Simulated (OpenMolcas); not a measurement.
# C12H25Cl (lauryl chloride), step by step

We compute the energy (HF/STO-3G), then the energy (CASSCF(4,4)/STO-3G), then a single-point energy (CASPT2(4,4)/STO-3G) of C12H25Cl (lauryl chloride). 

Program for the calculation: OpenMolcas 26.06.

## 1. The structure to begin with

C12H25Cl: 38 atoms, total charge 0, spin state singlet. As SMILES, `CCCCCCCCCCCCCl`. The shape is that of a GFN2-xTB optimisation. This is one conformer, not always the lowest.

Some bond lengths: C1–C2 1.524 Å, C2–C3 1.530 Å, C3–C4 1.529 Å, C4–C5 1.527 Å, C5–C6 1.528 Å, C6–C7 1.529 Å, C7–C8 1.528 Å, C8–C9 1.530 Å, C9–C10 1.529 Å, C10–C11 1.528 Å, C11–C12 1.519 Å, C12–Cl13 1.787 Å, C1–H14 1.087 Å, C1–H15 1.088 Å, C1–H16 1.088 Å, C2–H17 1.093 Å. Some angles: C1–C2–C3 113.3°, C2–C3–C4 115.0°, C3–C4–C5 113.6°, C4–C5–C6 111.4°, C5–C6–C7 113.4°, C6–C7–C8 113.0°, C7–C8–C9 113.2°, C8–C9–C10 114.9°, C9–C10–C11 113.2°, C10–C11–C12 112.2°.

## 2. The energy at HF/STO-3G (RICD fitting) (run 1)

step1.inp reads:

```
&GATEWAY
  Coord
  38
  angstrom
  C       -4.395730       1.395480      -0.551820
  C       -3.798370       0.936940       0.773140
  C       -2.948090       2.009520       1.456280
  C       -1.723330       2.465410       0.661950
  C       -0.711540       1.349990       0.406830
  C        0.563320       1.890310      -0.238570
  C        1.555880       0.795580      -0.630810
  C        2.150710       0.068230       0.573860
  C        3.325920      -0.840150       0.208250
  C        2.987500      -1.970850      -0.763360
  C        1.931800      -2.933100      -0.221930
  C        1.729590      -4.134920      -1.129190
  Cl       3.189890      -5.163160      -1.178690
  H       -3.619590       1.563660      -1.293770
  H       -5.076100       0.640930      -0.940580
  H       -4.951140       2.321330      -0.418090
  H       -4.611490       0.667290       1.451840
  H       -3.199950       0.038650       0.612050
  H       -2.614890       1.623970       2.423370
  H       -3.578260       2.881380       1.650100
  H       -2.039270       2.894500      -0.290400
  H       -1.229840       3.260900       1.226630
  H       -1.149090       0.597980      -0.252570
  H       -0.469580       0.867460       1.355450
  H        1.048290       2.588410       0.447890
  H        0.288980       2.450820      -1.136210
  H        2.369430       1.250730      -1.201380
  H        1.051750       0.080870      -1.284050
  H        2.509000       0.813230       1.288730
  H        1.378940      -0.517840       1.073390
  H        3.727210      -1.275550       1.126690
  H        4.115410      -0.230520      -0.237850
  H        3.901370      -2.534650      -0.961480
  H        2.646010      -1.554800      -1.712700
  H        2.223910      -3.275310       0.772820
  H        0.969370      -2.424180      -0.137300
  H        1.532090      -3.827400      -2.156350
  H        0.919890      -4.771140      -0.772180
  Basis=STO-3G
  Group=NoSym
  RICD

&SEWARD

&SCF
  PrOrbitals=0
```

On the command line:

```console
$ export MOLCAS_MEM=1860
$ pymolcas step1.inp > step1.log
```

Log:

```text
--- Start Module: gateway ---
[...]
--- Stop Module: gateway /rc=_RC_ALL_IS_WELL_ ---
--- Start Module: seward ---
[...]
      Basis functions           94
--- Stop Module: seward /rc=_RC_ALL_IS_WELL_ ---
[...]
--- Start Module: scf ---
[...]
       Convergence after  11 Iterations
[...]
::    Total SCF energy                               -918.0412197783
[...]
      Total spin, S                                     0.0000000000
[...]
      Total electronic charge=  114.000000
      Total            charge=   -0.000000
[...]
      Dipole Moment (debye):
      Origin of the operator (angstrom)=    0.5666   -0.8033   -0.1667
                   X= -1.8220E+00               Y=  1.6926E+00               Z=  2.4835E-01           Total=  2.4993E+00
      Quadrupole Moment (debye*angstrom):
[...]
--- Stop Module: scf /rc=_RC_ALL_IS_WELL_ ---
[...]
```

Wall time 5.4 s (1 thread of Arm Neoverse V1, shared host); peak memory 0.083 GiB.

## 3. The energy at CASSCF(4,4)/STO-3G (RICD fitting) (run 2)

step2.inp reads:

```
* C12H25Cl CASSCF
>>> EXPORT MOLCAS_PRINT=2
&GATEWAY
Coord
38
angstrom
C       -4.395730       1.395480      -0.551820
C       -3.798370       0.936940       0.773140
C       -2.948090       2.009520       1.456280
C       -1.723330       2.465410       0.661950
C       -0.711540       1.349990       0.406830
C        0.563320       1.890310      -0.238570
C        1.555880       0.795580      -0.630810
C        2.150710       0.068230       0.573860
C        3.325920      -0.840150       0.208250
C        2.987500      -1.970850      -0.763360
C        1.931800      -2.933100      -0.221930
C        1.729590      -4.134920      -1.129190
Cl       3.189890      -5.163160      -1.178690
H       -3.619590       1.563660      -1.293770
H       -5.076100       0.640930      -0.940580
H       -4.951140       2.321330      -0.418090
H       -4.611490       0.667290       1.451840
H       -3.199950       0.038650       0.612050
H       -2.614890       1.623970       2.423370
H       -3.578260       2.881380       1.650100
H       -2.039270       2.894500      -0.290400
H       -1.229840       3.260900       1.226630
H       -1.149090       0.597980      -0.252570
H       -0.469580       0.867460       1.355450
H        1.048290       2.588410       0.447890
H        0.288980       2.450820      -1.136210
H        2.369430       1.250730      -1.201380
H        1.051750       0.080870      -1.284050
H        2.509000       0.813230       1.288730
H        1.378940      -0.517840       1.073390
H        3.727210      -1.275550       1.126690
H        4.115410      -0.230520      -0.237850
H        3.901370      -2.534650      -0.961480
H        2.646010      -1.554800      -1.712700
H        2.223910      -3.275310       0.772820
H        0.969370      -2.424180      -0.137300
H        1.532090      -3.827400      -2.156350
H        0.919890      -4.771140      -0.772180
Basis=STO-3G
Group=NoSym
RICD
&SEWARD
&RASSCF
FileOrb=$CurrDir/step1.ScfOrb
Spin=1
Nactel=4 0 0
Inactive=55
Ras2=4
OrbListing=Nothing
```

On the command line:

```console
$ export MOLCAS_MEM=1860
$ pymolcas step2.inp > step2.log
```

Log:

```text
--- Start Module: gateway ---
[...]
--- Stop Module: gateway /rc=_RC_ALL_IS_WELL_ ---
--- Start Module: seward ---
[...]
      Basis functions           94
--- Stop Module: seward /rc=_RC_ALL_IS_WELL_ ---
[...]
--- Start Module: rasscf ---
[...]
      Number of active orbitals                  4
[...]
      Spin quantum number                      0.0
[...]
      Active orbitals                            4
[...]
      Number of CSFs                            20
[...]
      Number of root(s) required                 1
[...]
      Convergence after 22 iterations
[...]
      printout of CI-coefficients larger than  0.05 for root  1
      energy=    -918.075852
      conf/sym  1111     Coeff  Weight
             1  2200  -0.98778 0.97571
             8  2002   0.08340 0.00696
            12  0220   0.11691 0.01367
      Natural orbitals and occupation numbers for root  1
      sym 1:   1.969242   1.981869   0.030920   0.017969
      ************************************************************************************************************************
      *                                                    Final results                                                     *
[...]
::    RASSCF root number  1 Total energy:   -918.07585193
[...]
      Total electronic charge=  114.000000
      Total            charge=   -0.000000
[...]
      Dipole Moment (debye):
      Origin of the operator (angstrom)=    0.5666   -0.8033   -0.1667
                   X= -1.6181E+00               Y=  1.4981E+00               Z=  2.2048E-01           Total=  2.2161E+00
      Quadrupole Moment (debye*angstrom):
[...]
--- Stop Module: rasscf /rc=_RC_ALL_IS_WELL_ ---
[...]
```

Wall time 11 s (1 thread of Arm Neoverse V1, shared host); peak memory 0.083 GiB.

## 4. The energy at CASPT2(4,4)/STO-3G (RICD fitting, ipea shift 0.25 Eh, pt2 variant SS) (run 3)

step3.inp reads:

```
&GATEWAY
  Coord
  38
  angstrom
  C       -4.395730       1.395480      -0.551820
  C       -3.798370       0.936940       0.773140
  C       -2.948090       2.009520       1.456280
  C       -1.723330       2.465410       0.661950
  C       -0.711540       1.349990       0.406830
  C        0.563320       1.890310      -0.238570
  C        1.555880       0.795580      -0.630810
  C        2.150710       0.068230       0.573860
  C        3.325920      -0.840150       0.208250
  C        2.987500      -1.970850      -0.763360
  C        1.931800      -2.933100      -0.221930
  C        1.729590      -4.134920      -1.129190
  Cl       3.189890      -5.163160      -1.178690
  H       -3.619590       1.563660      -1.293770
  H       -5.076100       0.640930      -0.940580
  H       -4.951140       2.321330      -0.418090
  H       -4.611490       0.667290       1.451840
  H       -3.199950       0.038650       0.612050
  H       -2.614890       1.623970       2.423370
  H       -3.578260       2.881380       1.650100
  H       -2.039270       2.894500      -0.290400
  H       -1.229840       3.260900       1.226630
  H       -1.149090       0.597980      -0.252570
  H       -0.469580       0.867460       1.355450
  H        1.048290       2.588410       0.447890
  H        0.288980       2.450820      -1.136210
  H        2.369430       1.250730      -1.201380
  H        1.051750       0.080870      -1.284050
  H        2.509000       0.813230       1.288730
  H        1.378940      -0.517840       1.073390
  H        3.727210      -1.275550       1.126690
  H        4.115410      -0.230520      -0.237850
  H        3.901370      -2.534650      -0.961480
  H        2.646010      -1.554800      -1.712700
  H        2.223910      -3.275310       0.772820
  H        0.969370      -2.424180      -0.137300
  H        1.532090      -3.827400      -2.156350
  H        0.919890      -4.771140      -0.772180
  Basis
  STO-3G
  Group
  NoSym
  RICD

&SEWARD

&RASSCF
  FileOrb
  $CurrDir/step2.RasOrb
  Spin
  1
  Nactel
  4 0 0
  Inactive
  55
  Ras2
  4
  OrbListing
  Nothing

&CASPT2
  Imaginary
  0.2
```

On the command line:

```console
$ export MOLCAS_MEM=1860
$ pymolcas step3.inp > step3.log
```

Log:

```text
--- Start Module: gateway ---
[...]
--- Stop Module: gateway /rc=_RC_ALL_IS_WELL_ ---
[...]
      Basis functions           94
[...]
--- Start Module: rasscf ---
[...]
      Number of active orbitals                  4
[...]
      Spin quantum number                      0.0
[...]
      Active orbitals                            4
[...]
      Number of CSFs                            20
[...]
      Number of root(s) required                 1
[...]
      Convergence after  4 iterations
[...]
      printout of CI-coefficients larger than  0.05 for root  1
      energy=    -918.075852
      conf/sym  1111     Coeff  Weight
             1  2200  -0.98778 0.97571
             8  2002   0.08341 0.00696
            12  0220   0.11691 0.01367
      Natural orbitals and occupation numbers for root  1
      sym 1:   1.969241   1.981868   0.030921   0.017969
      ************************************************************************************************************************
      *                                                    Final results                                                     *
[...]
::    RASSCF root number  1 Total energy:   -918.07585194
[...]
      Total electronic charge=  114.000000
      Total            charge=   -0.000000
[...]
      Dipole Moment (debye):
      Origin of the operator (angstrom)=    0.5666   -0.8033   -0.1667
                   X= -1.6181E+00               Y=  1.4981E+00               Z=  2.2047E-01           Total=  2.2161E+00
      Quadrupole Moment (debye*angstrom):
[...]
--- Stop Module: rasscf /rc=_RC_ALL_IS_WELL_ ---
[...]
--- Start Module: caspt2 ---
[...]
      E2 (Variational):          -0.5896427697
      Total energy:            -918.6654947061
[...]
      Reference weight:           0.81736
[...]
::    CASPT2 Root  1     Total energy:   -918.66549471
[...]
--- Stop Module: caspt2 /rc=_RC_ALL_IS_WELL_ ---
[...]
```

Wall time 6.3 s (1 thread of Arm Neoverse V1, shared host); peak memory 0.083 GiB.

## 5. Outcome

```
                                                 quantity          value
                           run 1, HF/STO-3G: total energy  -918.04122 Eh
                          run 1, HF/STO-3G: dipole moment         2.50 D
                            run 1, HF/STO-3G: HOMO energy      -10.01 eV
                            run 1, HF/STO-3G: LUMO energy       10.49 eV
                          run 1, HF/STO-3G: HOMO–LUMO gap       20.50 eV
                  run 2, CASSCF(4,4)/STO-3G: total energy  -918.07585 Eh
run 2, CASSCF(4,4)/STO-3G: dipole moment (CASSCF density)         2.22 D
                  run 3, CASPT2(4,4)/STO-3G: total energy  -918.66549 Eh
run 3, CASPT2(4,4)/STO-3G: dipole moment (CASSCF density)         2.22 D
```

Mulliken charges (run 2, CASSCF(4,4)/STO-3G) run from -0.18 on C1 to +0.09 on H38. Mulliken charges (run 3, CASPT2(4,4)/STO-3G) of the CASSCF density run from -0.18 on C1 to +0.09 on H38.
